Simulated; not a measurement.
**Si63BC64 defect cell: relaxing the atoms and single point**

The task, for Si63BC64 defect cell: 3 runs in a chain (relaxing the atoms and single point).

Method: DFT PBE, scalar-relativistic, plane waves, PAW, and further levels as typed in the inputs.

2 further runs of the same task are left out: 2 for a known fault of the program.

**1. The structure to begin with**

Symmetry: P3m1, No. 156, trigonal system. Conventional cell: a = 12.316 Å, b = 12.316 Å, c = 10.082 Å, α = 90.00°, β = 90.00°, γ = 120.00°. Around B (site symmetry 3m) lie 4 C at 1.89 Å. Around Si (site symmetry 1) lie 4 C at 1.89 Å. Si (site symmetry m) has 4 C at 1.89 Å as nearest neighbours. C (site symmetry 3m) has 3 Si at 1.89 Å and 1 B at 1.89 Å as nearest neighbours. C (site symmetry 1) has 4 Si at 1.89 Å as nearest neighbours. C (site symmetry m) is surrounded by 4 Si at 1.89 Å. Only part of the 40 independent sites is listed.

The input asks for a charge of -1 e on the cell.

Coordinates:

```cif
data_structure
_symmetry_space_group_name_H-M 'P 1'
_symmetry_Int_Tables_number 1
_cell_length_a 12.3160
_cell_length_b 12.3160
_cell_length_c 10.0820
_cell_angle_alpha 90.000
_cell_angle_beta 90.000
_cell_angle_gamma 120.000
_cell_volume 1324.39
loop_
_atom_site_label
_atom_site_type_symbol
_atom_site_fract_x
_atom_site_fract_y
_atom_site_fract_z
_atom_site_occupancy
B1 B 0.00000 0.00000 0.00000 1
Si1 Si 0.00000 0.25000 0.00000 1
Si2 Si 0.00000 0.50000 0.00000 1
Si3 Si 0.00000 0.75000 0.00000 1
Si4 Si 0.25000 0.00000 0.00000 1
Si5 Si 0.25000 0.25000 0.00000 1
Si6 Si 0.25000 0.50000 0.00000 1
Si7 Si 0.25000 0.75000 0.00000 1
Si8 Si 0.50000 0.00000 0.00000 1
Si9 Si 0.50000 0.25000 0.00000 1
Si10 Si 0.50000 0.50000 0.00000 1
Si11 Si 0.50000 0.75000 0.00000 1
Si12 Si 0.75000 0.00000 0.00000 1
Si13 Si 0.75000 0.25000 0.00000 1
Si14 Si 0.75000 0.50000 0.00000 1
Si15 Si 0.75000 0.75000 0.00000 1
C1 C 0.00000 0.00000 0.18750 1
C2 C 0.00000 0.25000 0.18750 1
C3 C 0.00000 0.50000 0.18750 1
C4 C 0.00000 0.75000 0.18750 1
C5 C 0.25000 0.00000 0.18750 1
C6 C 0.25000 0.25000 0.18750 1
C7 C 0.25000 0.50000 0.18750 1
C8 C 0.25000 0.75000 0.18750 1
C9 C 0.50000 0.00000 0.18750 1
C10 C 0.50000 0.25000 0.18750 1
C11 C 0.50000 0.50000 0.18750 1
C12 C 0.50000 0.75000 0.18750 1
C13 C 0.75000 0.00000 0.18750 1
C14 C 0.75000 0.25000 0.18750 1
C15 C 0.75000 0.50000 0.18750 1
C16 C 0.75000 0.75000 0.18750 1
Si16 Si 0.08333 0.16667 0.25000 1
Si17 Si 0.08333 0.41667 0.25000 1
Si18 Si 0.08333 0.66667 0.25000 1
Si19 Si 0.08333 0.91667 0.25000 1
Si20 Si 0.33333 0.16667 0.25000 1
Si21 Si 0.33333 0.41667 0.25000 1
Si22 Si 0.33333 0.66667 0.25000 1
Si23 Si 0.33333 0.91667 0.25000 1
Si24 Si 0.58333 0.16667 0.25000 1
Si25 Si 0.58333 0.41667 0.25000 1
Si26 Si 0.58333 0.66667 0.25000 1
Si27 Si 0.58333 0.91667 0.25000 1
Si28 Si 0.83333 0.16667 0.25000 1
Si29 Si 0.83333 0.41667 0.25000 1
Si30 Si 0.83333 0.66667 0.25000 1
Si31 Si 0.83333 0.91667 0.25000 1
C17 C 0.08333 0.16667 0.43750 1
C18 C 0.08333 0.41667 0.43750 1
C19 C 0.08333 0.66667 0.43750 1
C20 C 0.08333 0.91667 0.43750 1
C21 C 0.33333 0.16667 0.43750 1
C22 C 0.33333 0.41667 0.43750 1
C23 C 0.33333 0.66667 0.43750 1
C24 C 0.33333 0.91667 0.43750 1
C25 C 0.58333 0.16667 0.43750 1
C26 C 0.58333 0.41667 0.43750 1
C27 C 0.58333 0.66667 0.43750 1
C28 C 0.58333 0.91667 0.43750 1
C29 C 0.83333 0.16667 0.43750 1
C30 C 0.83333 0.41667 0.43750 1
C31 C 0.83333 0.66667 0.43750 1
C32 C 0.83333 0.91667 0.43750 1
Si32 Si 0.16667 0.08333 0.50000 1
Si33 Si 0.16667 0.33333 0.50000 1
Si34 Si 0.16667 0.58333 0.50000 1
Si35 Si 0.16667 0.83333 0.50000 1
Si36 Si 0.41667 0.08333 0.50000 1
Si37 Si 0.41667 0.33333 0.50000 1
Si38 Si 0.41667 0.58333 0.50000 1
Si39 Si 0.41667 0.83333 0.50000 1
Si40 Si 0.66667 0.08333 0.50000 1
Si41 Si 0.66667 0.33333 0.50000 1
Si42 Si 0.66667 0.58333 0.50000 1
Si43 Si 0.66667 0.83333 0.50000 1
Si44 Si 0.91667 0.08333 0.50000 1
Si45 Si 0.91667 0.33333 0.50000 1
Si46 Si 0.91667 0.58333 0.50000 1
Si47 Si 0.91667 0.83333 0.50000 1
C33 C 0.16667 0.08333 0.68750 1
C34 C 0.16667 0.33333 0.68750 1
C35 C 0.16667 0.58333 0.68750 1
C36 C 0.16667 0.83333 0.68750 1
C37 C 0.41667 0.08333 0.68750 1
C38 C 0.41667 0.33333 0.68750 1
C39 C 0.41667 0.58333 0.68750 1
C40 C 0.41667 0.83333 0.68750 1
C41 C 0.66667 0.08333 0.68750 1
C42 C 0.66667 0.33333 0.68750 1
C43 C 0.66667 0.58333 0.68750 1
C44 C 0.66667 0.83333 0.68750 1
C45 C 0.91667 0.08333 0.68750 1
C46 C 0.91667 0.33333 0.68750 1
C47 C 0.91667 0.58333 0.68750 1
C48 C 0.91667 0.83333 0.68750 1
Si48 Si 0.08333 0.16667 0.75000 1
Si49 Si 0.08333 0.41667 0.75000 1
Si50 Si 0.08333 0.66667 0.75000 1
Si51 Si 0.08333 0.91667 0.75000 1
Si52 Si 0.33333 0.16667 0.75000 1
Si53 Si 0.33333 0.41667 0.75000 1
Si54 Si 0.33333 0.66667 0.75000 1
Si55 Si 0.33333 0.91667 0.75000 1
Si56 Si 0.58333 0.16667 0.75000 1
Si57 Si 0.58333 0.41667 0.75000 1
Si58 Si 0.58333 0.66667 0.75000 1
Si59 Si 0.58333 0.91667 0.75000 1
Si60 Si 0.83333 0.16667 0.75000 1
Si61 Si 0.83333 0.41667 0.75000 1
Si62 Si 0.83333 0.66667 0.75000 1
Si63 Si 0.83333 0.91667 0.75000 1
C49 C 0.08333 0.16667 0.93750 1
C50 C 0.08333 0.41667 0.93750 1
C51 C 0.08333 0.66667 0.93750 1
C52 C 0.08333 0.91667 0.93750 1
C53 C 0.33333 0.16667 0.93750 1
C54 C 0.33333 0.41667 0.93750 1
C55 C 0.33333 0.66667 0.93750 1
C56 C 0.33333 0.91667 0.93750 1
C57 C 0.58333 0.16667 0.93750 1
C58 C 0.58333 0.41667 0.93750 1
C59 C 0.58333 0.66667 0.93750 1
C60 C 0.58333 0.91667 0.93750 1
C61 C 0.83333 0.16667 0.93750 1
C62 C 0.83333 0.41667 0.93750 1
C63 C 0.83333 0.66667 0.93750 1
C64 C 0.83333 0.91667 0.93750 1
```

(Continued in part 2 of 4.)

Time and hardware: 3 timed runs behind this (inputs of 128 atoms) took 21 s to 3.1 min of wall time each, on 8 threads of Intel Xeon 6975P-C (Granite Rapids). Among them: PBE relaxation, 21 s. Launch command: `dft run input.yaml --threads 8 --pin off --max-ram 22528MiB --backend cpu --events-out ev --progress --plain --runs-dir out`. The hosts were shared, so the times are rough. The program was a development build.
